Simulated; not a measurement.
C2H6SSi, SMILES C=C([SiH3])S, a single point from an input written key by key

Computed with the Python package of the program (0.2.0).

The cells in order, each with its output:

```python
import dft as az
```

```python
deck = {
    "crystal": {
        "periodic": [False, False, False],
        "atoms": [
            {"symbol": "C", "position_ang": [-0.6045, 1.2376, 0.0831]},
            {"symbol": "C", "position_ang": [0.1038, 0.2252, -0.2651]},
            {"symbol": "Si", "position_ang": [0.0431, -1.3949, 0.6249]},
            {"symbol": "S", "position_ang": [1.2842, 0.3245, -1.6146]},
            {"symbol": "H", "position_ang": [-1.3441, 1.2394, 0.8908]},
            {"symbol": "H", "position_ang": [-0.617, 2.2381, -0.4734]},
            {"symbol": "H", "position_ang": [1.4368, -1.705, 1.2194]},
            {"symbol": "H", "position_ang": [-0.302, -2.4807, -0.2748]},
            {"symbol": "H", "position_ang": [-0.899, -1.31, 1.7989]},
            {"symbol": "H", "position_ang": [0.9815, 1.5748, -1.9862]},
        ],
    },
    "basis": {"gaussian": {"orbitals": "cc-pVDZ"}},
    "hamiltonian": {"xc": "hf"},
}
session = az.Session.from_dict(deck)
r = session.plan(threads=1).execute().report
```

```python
print(f"E = {r['free_energy_ev']:.6f} eV = {r['free_energy_ev'] / 27.211386246:.7f} Ha")
print("converged:", r["converged"], " doubts:", r["published_state_doubts"] or "none")
symbols = ["C", "C", "Si", "S", "H", "H", "H", "H", "H", "H"]
```

    E = -20834.541575 eV = -765.6552807 Ha
    converged: True  doubts: none

What to keep in mind:
- Total energies depend on the basis set; only differences at equal settings carry meaning.
- The geometry is a force-field or estimated start, not a minimum of this method, and the basis set is short of its limit.
- Run time: 1.3 s on 1 thread of Arm Neoverse V1 (shared host), peak memory 0.2 GiB.
